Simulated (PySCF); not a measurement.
**C8H5N: runs on many settings, sound and unsound**

Aim: see how C8H5N (`C#CC#C/C(C)=C\C#N`) answers to the choice of functional, basis, grid and SCF options, and what happens with inputs that are wrong on purpose.

Computed with PySCF 2.14.0, with density-fitted response routines of our own, on a single molecule, in the gas phase or a continuum. Atoms are numbered from 0 throughout.

## 1. Starting geometry

14 atoms, charge 0, multiplicity 1; geometry from: GFN2-xTB, altered.

Bonds of the start (Å): C0–C1 1.33, C1–C2 1.49, C2–C3 1.33, C3–C4 1.54, C4–C5 1.65, C4–C6 1.48, C6–C7 1.54, C7–N8 1.26, C0–H9 1.15, C5–H10 1.20, C5–H11 1.20, C5–H12 1.20, C6–H13 1.19.

## 2. TDDFT and polarisability: PBE0/ANO-RCC-VDZP

The job: settings as JSON, then the geometry in Å.

```
{"job": {"kind": "uv", "xc": "PBE0", "basis": "ANO-RCC-VDZP", "nstates": 12, "ntriplets": 0, "tda": true, "scf": {"damp": 2.0, "max_cycle": 79}}, "charge": 0, "multiplicity": 1}
C      3.863991     1.668807     1.820905
C      2.751949     1.160066     1.307320
C      1.505148     0.580579     0.736083
C      0.385843     0.069815     0.219699
C     -0.902912    -0.551290    -0.361232
C     -1.225253    -2.106673     0.069715
C     -1.788879     0.231212    -1.258670
C     -1.490245     1.688908    -1.664370
N     -1.262546     2.882987    -2.007675
H      4.829431     2.118838     2.262824
H     -2.240455    -2.490768    -0.432703
H     -0.323397    -2.819645    -0.270505
H     -1.321021    -2.188582     1.262019
H     -2.782399    -0.244770    -1.707793
```

With the program's defaults for keys left out, this is: TDA PBE0/ANO-RCC-VDZP, vertical, gas phase, core orbitals frozen in the response.

On the command line:

```console
$ OMP_NUM_THREADS=1 python probes_run.py task.json out
```

The driver reads the jobs from task.json and runs them one after another.

Output, cut to the lines that bear on the results:

```text
damping 2.00 in the first 6 cycles
final grid: 127520 points
cycle   1  E = -361.8868535344  dE =  1.962e-01  |g| = 4.866e-01  |ddm| = 5.448e+00
cycle   2  E = -360.6483309687  dE =  1.239e+00  |g| = 2.070e+00  |ddm| = 1.897e+00
cycle   3  E = -331.7766628114  dE =  2.887e+01  |g| = 7.695e+00  |ddm| = 1.425e+01
cycle   4  E = -208.1127777536  dE =  1.237e+02  |g| = 1.334e+01  |ddm| = 1.858e+01
cycle   5  E = 121.0062067259  dE =  3.291e+02  |g| = 1.092e+01  |ddm| = 8.443e+02
cycle   6  E = -105.8748987949  dE = -2.269e+02  |g| = 1.545e+01  |ddm| = 8.528e+02
cycle   7  E = 60.1470216736  dE =  1.660e+02  |g| = 1.657e+01  |ddm| = 1.537e+02
cycle   8  E = -176.2361944974  dE = -2.364e+02  |g| = 1.509e+01  |ddm| = 1.519e+02
cycle   9  E = -282.0988409138  dE = -1.059e+02  |g| = 1.075e+01  |ddm| = 4.463e+01
cycle  10  E = -316.5684298407  dE = -3.447e+01  |g| = 8.297e+00  |ddm| = 1.792e+01
[... 8 cycles left out ...]
cycle  19  E = -361.9543983598  dE = -2.990e-03  |g| = 9.111e-02  |ddm| = 1.900e-01
cycle  20  E = -361.9563441147  dE = -1.946e-03  |g| = 2.792e-02  |ddm| = 9.878e-02
cycle  21  E = -361.9565234749  dE = -1.794e-04  |g| = 9.036e-03  |ddm| = 2.937e-02
cycle  22  E = -361.9565437458  dE = -2.027e-05  |g| = 2.239e-03  |ddm| = 8.951e-03
cycle  23  E = -361.9565451067  dE = -1.361e-06  |g| = 8.625e-04  |ddm| = 3.521e-03
cycle  24  E = -361.9565452870  dE = -1.802e-07  |g| = 5.742e-04  |ddm| = 1.826e-03
cycle  25  E = -361.9565454123  dE = -1.253e-07  |g| = 1.137e-04  |ddm| = 9.976e-04
cycle  26  E = -361.9565454144  dE = -2.126e-09  |g| = 8.782e-05  |ddm| = 1.916e-04
cycle  27  E = -361.9565454160  dE = -1.566e-09  |g| = 5.717e-05  |ddm| = 1.285e-04
cycle  28  E = -361.9565454169  dE = -9.344e-10  |g| = 1.841e-05  |ddm| = 7.552e-05
converged SCF energy = -361.9565454169

Static polarisability (au): isotropic 125.675, principal 50.173 115.870 210.983

Singlet excitations
state   eV       nm        f      main configurations
  1   3.1299    396.1   0.00001   H-1->L 0.95
  2   3.6173    342.8   0.18282   H->L 0.61, H-1->L+1 0.27
  3   3.8090    325.5   0.00000   H->L+1 0.93
  4   4.6822    264.8   0.00000   H-3->L 0.94
  5   4.8624    255.0   0.14760   H-2->L 0.72, H->L+2 0.14
  6   5.0228    246.8   0.46988   H->L+2 0.45, H-1->L+1 0.25, H->L 0.20
  7   5.0688    244.6   0.00005   H-1->L+2 0.47, H-4->L 0.40
  8   5.3309    232.6   0.00001   H-2->L+1 0.58, H->L+3 0.20
  9   5.4463    227.6   0.00000   H-4->L 0.48, H-1->L+2 0.45
 10   5.5115    225.0   0.00001   H->L+3 0.53, H-2->L+1 0.24
 11   5.6954    217.7   0.00251   H-5->L 0.75, H-4->L+1 0.17
 12   6.1699    201.0   0.00094   H->L+4 0.73, H->L+3 0.19
```

Run time: 39 s. Hardware: 1 thread of Intel Xeon 6975P-C, shared host; peak memory 0.78 GiB.

All coordinates were scaled by 1.1, so these values belong to a distorted geometry and are kept out of the summary.

## 3. TDDFT and polarisability: PBE0/def2-SVPD

The job: settings as JSON, then the geometry in Å.

```
{"job": {"kind": "uv", "xc": "PBE0", "basis": "def2-SVPD", "nstates": 3, "ntriplets": 2, "tda": false, "scf": {"max_cycle": 56}}, "charge": 0, "multiplicity": 1}
C      3.161447     1.365387     1.489831
C      2.251595     0.949144     1.069626
C      1.231484     0.475019     0.602249
C      0.315689     0.057121     0.179753
C     -0.738746    -0.451056    -0.295554
C     -1.002479    -1.723641     0.057039
C     -1.463629     0.189174    -1.029820
C     -1.219291     1.381834    -1.361758
N     -1.032992     2.358807    -1.642643
H      3.951353     1.733594     1.851402
H     -1.833099    -2.037902    -0.354029
H     -0.264597    -2.306983    -0.221323
H     -1.080835    -1.790658     1.032561
H     -2.276509    -0.200266    -1.397285
```

With the program's defaults for keys left out, this is: TDDFT PBE0/def2-SVPD, vertical, gas phase, core orbitals frozen in the response.

Output:

```text
final grid: 127520 points
cycle   1  E = -361.3273014234  dE =  3.686e+00  |g| = 6.277e-01  |ddm| = 1.719e+02
cycle   2  E = -361.3165970160  dE =  1.070e-02  |g| = 6.865e-01  |ddm| = 7.006e+01
cycle   3  E = -361.4125248099  dE = -9.593e-02  |g| = 2.577e-01  |ddm| = 1.330e+01
cycle   4  E = -361.4268935544  dE = -1.437e-02  |g| = 3.762e-02  |ddm| = 3.007e+00
cycle   5  E = -361.4270484884  dE = -1.549e-04  |g| = 2.795e-02  |ddm| = 5.572e-01
cycle   6  E = -361.4272556464  dE = -2.072e-04  |g| = 3.863e-03  |ddm| = 3.180e-01
cycle   7  E = -361.4272590194  dE = -3.373e-06  |g| = 1.313e-03  |ddm| = 1.734e-01
cycle   8  E = -361.4272594401  dE = -4.206e-07  |g| = 4.649e-04  |ddm| = 2.049e-02
cycle   9  E = -361.4272594872  dE = -4.713e-08  |g| = 1.152e-04  |ddm| = 6.326e-03
cycle  10  E = -361.4272594902  dE = -2.996e-09  |g| = 3.455e-05  |ddm| = 1.064e-03
cycle  11  E = -361.4272594905  dE = -2.899e-10  |g| = 1.079e-05  |ddm| = 4.606e-04
converged SCF energy = -361.4272594905

Static polarisability (au): isotropic 89.575, principal 48.092 83.576 137.057

Singlet excitations
state   eV       nm        f      main configurations
  1   4.5747    271.0   0.00001   H-1->L 0.98
  2   5.0124    247.4   0.32638   H->L 0.84, H-1->L+1 0.12
  3   5.7221    216.7   0.00000   H->L+1 0.96

Triplet excitations (Tamm-Dancoff, eV): 3.3810 4.3276
```

It took 22 s on 1 thread of Intel Xeon 6975P-C, shared host; peak memory 0.92 GiB.

All coordinates were scaled by 0.9, so these values belong to a distorted geometry and are kept out of the summary.

## 4. TDDFT and polarisability: OPBE/def2-SVPD

The job: settings as JSON, then the geometry in Å.

```
{"job": {"kind": "uv", "xc": "OPBE", "basis": "def2-SVPD", "nstates": 3, "ntriplets": 2, "tda": false, "scf": {"max_cycle": 66}}, "charge": 0, "multiplicity": 1}
C      3.512719     1.517097     1.655368
C      1.490825     0.592113     0.721578
C      1.368316     0.527799     0.669166
C      0.350766     0.063468     0.199726
C     -0.820829    -0.501173    -0.328393
C     -1.113866    -1.915157     0.063377
C     -1.626254     0.210193    -1.144245
C     -1.354768     1.535371    -1.513064
N     -1.147769     2.620897    -1.825159
H      4.390392     1.926216     2.057113
H     -2.036777    -2.264335    -0.393366
H     -0.293997    -2.563314    -0.245914
H     -1.200928    -1.989620     1.147290
H     -2.529454    -0.222518    -1.552539
```

With the program's defaults for keys left out, this is: TDDFT OPBE/def2-SVPD, vertical, gas phase, core orbitals frozen in the response.

Output:

```text
final grid: 127520 points
cycle   1  E = -294.5390021867  dE =  2.302e+01  |g| = 1.407e+00  |ddm| = 2.554e+03
cycle   2  E = -277.5141748886  dE =  1.702e+01  |g| = 5.921e+00  |ddm| = 2.923e+02
cycle   3  E = -292.1578064509  dE = -1.464e+01  |g| = 2.716e+00  |ddm| = 3.149e+02
cycle   4  E = -293.4480388615  dE = -1.290e+00  |g| = 1.792e+00  |ddm| = 3.894e+01
cycle   5  E = -294.6224028608  dE = -1.174e+00  |g| = 1.208e+00  |ddm| = 4.009e+01
cycle   6  E = -293.4090876276  dE =  1.213e+00  |g| = 1.855e+00  |ddm| = 3.847e+01
cycle   7  E = -293.5439623676  dE = -1.349e-01  |g| = 1.790e+00  |ddm| = 3.826e+00
cycle   8  E = -293.5666771353  dE = -2.271e-02  |g| = 1.795e+00  |ddm| = 2.010e-01
cycle   9  E = -293.3888669081  dE =  1.778e-01  |g| = 1.858e+00  |ddm| = 5.102e+00
cycle  10  E = -293.5404845089  dE = -1.516e-01  |g| = 1.768e+00  |ddm| = 5.995e+00
[... 46 cycles left out ...]
cycle  57  E = -293.6244575372  dE =  1.663e+00  |g| = 1.643e+00  |ddm| = 1.039e+01
cycle  58  E = -295.2800012554  dE = -1.656e+00  |g| = 5.499e-01  |ddm| = 1.232e+01
cycle  59  E = -293.6377541155  dE =  1.642e+00  |g| = 1.630e+00  |ddm| = 1.281e+01
cycle  60  E = -293.5856816098  dE =  5.207e-02  |g| = 1.663e+00  |ddm| = 4.138e+00
cycle  61  E = -294.6249112498  dE = -1.039e+00  |g| = 1.251e+00  |ddm| = 4.007e+01
cycle  62  E = -295.2476843060  dE = -6.228e-01  |g| = 5.922e-01  |ddm| = 2.140e+01
cycle  63  E = -294.8277988523  dE =  4.199e-01  |g| = 9.118e-01  |ddm| = 1.065e+01
cycle  64  E = -293.6321918972  dE =  1.196e+00  |g| = 1.636e+00  |ddm| = 3.970e+01
cycle  65  E = -293.4644053987  dE =  1.678e-01  |g| = 1.765e+00  |ddm| = 4.873e+00
cycle  66  E = -293.4872358110  dE = -2.283e-02  |g| = 1.746e+00  |ddm| = 1.575e+00
SCF not converged, last energy = -293.4872358110
```

Wall time 1.7 min (1 thread of Intel Xeon 6975P-C, shared host); peak memory 0.66 GiB.

**What went wrong.** After 66 cycles the gradient is still 1.7e+00, on a distorted geometry. Numbers printed on the way are no properties of the molecule.

## 5. Shielding tensors: wB97X-D/6-31G-J in chloroform

Same as in step 4 but for these lines:

```diff
@@ -1,4 +1,4 @@
-{"job": {"kind": "uv", "xc": "OPBE", "basis": "def2-SVPD", "nstates": 3, "ntriplets": 2, "tda": false, "scf": {"max_cycle": 66}}, "charge": 0, "multiplicity": 1}
+{"job": {"kind": "nmr", "xc": "wB97X-D", "basis": "6-31G-J", "solvent": "chloroform", "pop": false}, "charge": 0, "multiplicity": 1}
 C      3.512719     1.517097     1.655368
-C      1.490825     0.592113     0.721578
+C      2.501772     1.054605     1.188473
 C      1.368316     0.527799     0.669166
```

With the program's defaults for keys left out, this is: GIAO wB97X-D/6-31G-J NMR shielding, non-relativistic, IEF-PCM chloroform.

Output:

```text
coarse grid: 12856 points
cycle   1  E = -362.2850920411  dE =  1.834e+00  |g| = 5.172e-01  |ddm| = 6.040e+00
cycle   2  E = -362.2363366160  dE =  4.876e-02  |g| = 7.582e-01  |ddm| = 4.699e+00
cycle   3  E = -362.3578681198  dE = -1.215e-01  |g| = 5.060e-02  |ddm| = 1.405e+00
cycle   4  E = -362.3584625540  dE = -5.944e-04  |g| = 3.490e-02  |ddm| = 2.647e-01
cycle   5  E = -362.3587499686  dE = -2.874e-04  |g| = 8.442e-03  |ddm| = 9.262e-02
cycle   6  E = -362.3587680010  dE = -1.803e-05  |g| = 4.200e-03  |ddm| = 2.547e-02
cycle   7  E = -362.3587733456  dE = -5.345e-06  |g| = 9.918e-04  |ddm| = 8.880e-03
final grid: 127520 points
cycle   8  E = -362.2849659140  dE = -3.470e-04  |g| = 7.123e-03  |ddm| = 2.952e-01
cycle   9  E = -362.2849691963  dE = -3.282e-06  |g| = 4.553e-03  |ddm| = 2.826e-02
cycle  10  E = -362.2849724361  dE = -3.240e-06  |g| = 2.438e-03  |ddm| = 7.153e-03
cycle  11  E = -362.2849735711  dE = -1.135e-06  |g| = 6.141e-04  |ddm| = 4.755e-03
cycle  12  E = -362.2849736641  dE = -9.302e-08  |g| = 1.013e-04  |ddm| = 8.848e-04
cycle  13  E = -362.2849736688  dE = -4.693e-09  |g| = 6.003e-05  |ddm| = 3.459e-04
cycle  14  E = -362.2849736702  dE = -1.387e-09  |g| = 2.168e-05  |ddm| = 1.646e-04
cycle  15  E = -362.2849736706  dE = -3.819e-10  |g| = 8.843e-06  |ddm| = 8.692e-05
converged SCF energy = -362.2849736706

GIAO shielding tensors (ppm)
atom      isotropic    diamagn.    paramagn.     s11        s22        s33       span
  0 C      107.169     312.053    -204.885     40.175     45.192    236.139    195.964
  1 C      124.590     225.084    -100.494     37.624     37.980    298.165    260.541
  2 C       97.071     286.507    -189.436     47.446     51.141    192.626    145.179
  3 C      124.312     309.004    -184.693     23.456     26.165    323.313    299.857
  4 C       40.373     245.622    -205.250    -83.691     40.465    164.343    248.034
  5 C      167.150     242.037     -74.888    152.739    155.308    193.402     40.663
  6 C       79.188     254.305    -175.118    -30.005    113.495    154.072    184.077
  7 C       70.087     265.530    -195.444    -45.014    -41.243    296.517    341.532
  8 N      -28.336     341.494    -369.830   -173.571   -140.112    228.675    402.246
  9 H       30.340      30.635      -0.295     26.132     26.196     38.693     12.561
 10 H       30.913      26.984       3.929     26.497     29.920     36.323      9.826
 11 H       30.665      27.377       3.288     26.723     29.323     35.949      9.226
 12 H       30.665      27.380       3.285     26.727     29.316     35.951      9.224
 13 H       26.909      24.976       1.932     23.695     26.824     30.207      6.513
```

Run time: 15 s. Hardware: 1 thread of Intel Xeon 6975P-C, shared host; peak memory 0.79 GiB.

No reference compound was run at this level, so shieldings alone are listed. Atoms listed in one row are averaged.

```
        atoms                           environment  σ (ppm)
           C4       fully substituted alkene carbon     40.4
           C7                        nitrile carbon     70.1
           C6                             alkene CH     79.2
           C2                         alkyne carbon     97.1
           C0                terminal alkyne carbon    107.2
           C3                         alkyne carbon    124.3
           C1                         alkyne carbon    124.6
           C5                 allylic methyl carbon    167.1
          H13              hydrogen on an alkene CH    26.91
           H9  hydrogen on a terminal alkyne carbon    30.34
H10, H11, H12  hydrogen on an allylic methyl carbon    30.75
           N8                      nitrile nitrogen    -28.3
```

## 6. Shielding tensors: OPBE/cc-pVDZ-PP

Same as in step 5 but for these lines:

```diff
@@ -1,2 +1,2 @@
-{"job": {"kind": "nmr", "xc": "wB97X-D", "basis": "6-31G-J", "solvent": "chloroform", "pop": false}, "charge": 0, "multiplicity": 1}
+{"job": {"kind": "nmr", "xc": "OPBE", "basis": "cc-pVDZ-PP", "pop": true, "scf": {"level_shift": 0.9, "guess": "random", "max_cycle": 67}}, "charge": 0, "multiplicity": 1}
 C      3.512719     1.517097     1.655368
```

Level: OPBE/cc-pVDZ-PP.

Output:

```text
KeyError: 'Element c (Z=6) not found in basis cc-pVDZ-PP version 0'
```

It took 0.01 s on 1 thread of Intel Xeon 6975P-C, shared host.

**What went wrong.** The basis cc-pVDZ-PP has no functions for an element of the molecule, so the input was refused before any integral. Cure: choose a basis that covers all elements.

## 7. Outcome

```
                                     quantity                                                                                    value
shieldings of C (wB97X-D/6-31G-J, chloroform)  C4 40.4, C7 70.1, C6 79.2, C2 97.1, C0 107.2, C3 124.3, C1 124.6, C5 167.1 ppm and more
                property runs in this session                                          5, of which 2 failed and 2 gave unsound results
```

Single values in the summary come from the first run of each kind that ended normally (wB97X-D/6-31G-J), which need not be the best level. At wB97X-D/6-31G-J: The largest span, 402 ppm, is at N8, where the paramagnetic term is -370 ppm.
